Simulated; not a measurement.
**As4 (arsenic tetramer): r2SCAN0/cc-pVDZ**

Aim: the vertical singlet–triplet gap of As4 (arsenic tetramer) at r2SCAN0/cc-pVDZ, from 2 runs. 

The calculation is run with an electronic-structure code.

24 further runs of the same task are left out: 7 that didn't finish, 17 set aside as unsound or not needed. Runs told in other sessions of the task aren't counted.

## (1) The system as given

The species is As4 (4 atoms), meant as a singlet with charge 0. As SMILES, `[As]12[As]3[As]1[As]23`. The shape is that of a PBE0-D4/def2-TZVP optimisation.

Bond lengths: As1–As2 2.424 Å, As1–As3 2.424 Å, As2–As3 2.424 Å, As1–As4 2.424 Å, As2–As4 2.424 Å, As3–As4 2.424 Å. Some angles: As1–As2–As3 60.0°, As1–As2–As4 60.0°, As3–As2–As4 60.0°, As2–As1–As3 60.0°, As2–As1–As4 60.0°, As3–As1–As4 60.0°, As1–As3–As2 60.0°, As1–As3–As4 60.0°, As2–As3–As4 60.0°, As1–As4–As2 60.0°.

## (2) The energy at r2SCAN0/cc-pVDZ

job.yaml reads:

```yaml
crystal:
  periodic: [false, false, false]
  atoms:
    - {symbol: As, position_ang: [0.408230, -1.037610, 0.980150]}
    - {symbol: As, position_ang: [-0.244980, 1.281220, 0.708840]}
    - {symbol: As, position_ang: [-1.243230, -0.430680, -0.687660]}
    - {symbol: As, position_ang: [1.079970, 0.187070, -1.001320]}
basis:
  gaussian: {orbitals: cc-pVDZ}
total_charge: 0
hamiltonian: {xc: {name: r2SCAN0}}
accuracy: high
output: {orbitals: {seedname: orbitals}}
```

Command:

```console
$ dft run job.yaml --threads 1 --pin off --max-ram 3480MiB --events-out events.jsonl --progress --plain --runs-dir runs
```

Output:

```text
Warning: RAYON_NUM_THREADS=1 ignored (pool sized by the plan → 1); use --threads N
Functional definition: r2SCAN0
  name "r2SCAN0"
  parameter a = 0.25
  parameter k0 = 0.174
  parameter k1 = 0.065
  parameter a1 = 4.9479
  exchange = (1 - a)*r2scan_x(k0 = k0, k1 = k1, a1 = a1) + a*exact_x
  correlation = r2scan_c
2312 factors; integrals over basis functions are off by at most 4.5e-9 eV
mean field evaluation 1: about -243362.3823 eV, gradient 5.4e0 eV
mean field evaluation 2: about -243362.4090 eV, gradient 5.0e0 eV
mean field evaluation 4: about -243362.4874 eV, gradient 4.7e-1 eV
mean field evaluation 8: about -243362.6140 eV, gradient 5.7e-4 eV
mean field evaluation 16: about -243362.6140 eV, gradient 1.3e-7 eV
mean field -243362.61399277 eV, -8943.4111071297 hartree, gradient 8.0e-9 eV, S^2 0.000000; 0 other end points of the search recorded, 0 dependent functions left out
reference -243362.61399315 eV, -8943.4111071438 hartree; 66, 66 occupied and 42, 42 virtual orbitals, 2312 factors
Total energy: -243362.61399315 eV, -8943.4111071438 hartree
```

Wall time 18 s (1 thread of Intel Xeon Platinum 8559C (Emerald Rapids), shared host); peak memory 0.67 GiB.

## (3) The triplet, same level

input.yaml reads:

```yaml
crystal:
  periodic: [false, false, false]
  atoms:
    - {symbol: As, position_ang: [0.408230, -1.037610, 0.980150]}
    - {symbol: As, position_ang: [-0.244980, 1.281220, 0.708840]}
    - {symbol: As, position_ang: [-1.243230, -0.430680, -0.687660]}
    - {symbol: As, position_ang: [1.079970, 0.187070, -1.001320]}
basis:
  gaussian:
    orbitals: cc-pVDZ
accuracy: high
magnetization:
  spin_polarized: true
  initial_magnetization: 2
hamiltonian:
  xc: {name: r2SCAN0}
output:
  orbitals: {seedname: orbitals}
```

Command:

```console
$ dft run input.yaml --threads 1 --pin off --max-ram 3480MiB --events-out events.jsonl --progress --plain --runs-dir runs
```

Output:

```text
Warning: RAYON_NUM_THREADS=1 ignored (pool sized by the plan → 1); use --threads N
Functional definition: r2SCAN0
  name "r2SCAN0"
  parameter a = 0.25
  parameter k0 = 0.174
  parameter k1 = 0.065
  parameter a1 = 4.9479
  exchange = (1 - a)*r2scan_x(k0 = k0, k1 = k1, a1 = a1) + a*exact_x
  correlation = r2scan_c
2312 factors; integrals over basis functions are off by at most 4.5e-9 eV
mean field evaluation 1: about -243357.9443 eV, gradient 3.4e0 eV
mean field evaluation 2: about -243358.0615 eV, gradient 1.6e0 eV
mean field evaluation 4: about -243358.1077 eV, gradient 4.3e-1 eV
mean field evaluation 8: about -243358.0495 eV, gradient 7.5e-1 eV
mean field evaluation 16: about -243358.5664 eV, gradient 7.0e-1 eV
mean field evaluation 32: about -243357.9443 eV, gradient 3.4e0 eV
mean field evaluation 64: about -243358.6173 eV, gradient 7.9e-1 eV
mean field -243358.65045086 eV, -8943.2654496511 hartree, gradient 5.0e-8 eV, S^2 2.010988; 8 other end points of the search recorded, 0 dependent functions left out
reference -243358.65045227 eV, -8943.2654497031 hartree; 67, 65 occupied and 41, 43 virtual orbitals, 2312 factors
Total energy: -243358.65045227 eV, -8943.2654497031 hartree
```

Wall time 3 min (1 thread of Intel Xeon Platinum 8559C (Emerald Rapids), shared host); peak memory 1.3 GiB.

## (4) Summary of results

Level: r2SCAN0/cc-pVDZ.

| quantity | value |
| --- | --- |
| singlet: total energy | -8943.41111 Eh |
| singlet: HOMO energy | -7.20 eV |
| singlet: LUMO energy | -0.97 eV |
| singlet: HOMO–LUMO gap | 6.24 eV |
| triplet: total energy | -8943.26545 Eh |
| triplet: HOMO energy (highest over α and β) | -3.40 eV |
| triplet: ⟨S²⟩ | 2.011 |
| vertical energy of the triplet above the singlet | 3.964 eV |

**Reading.** At this shape the triplet lies 3.96 eV (382 kJ/mol) above the singlet.
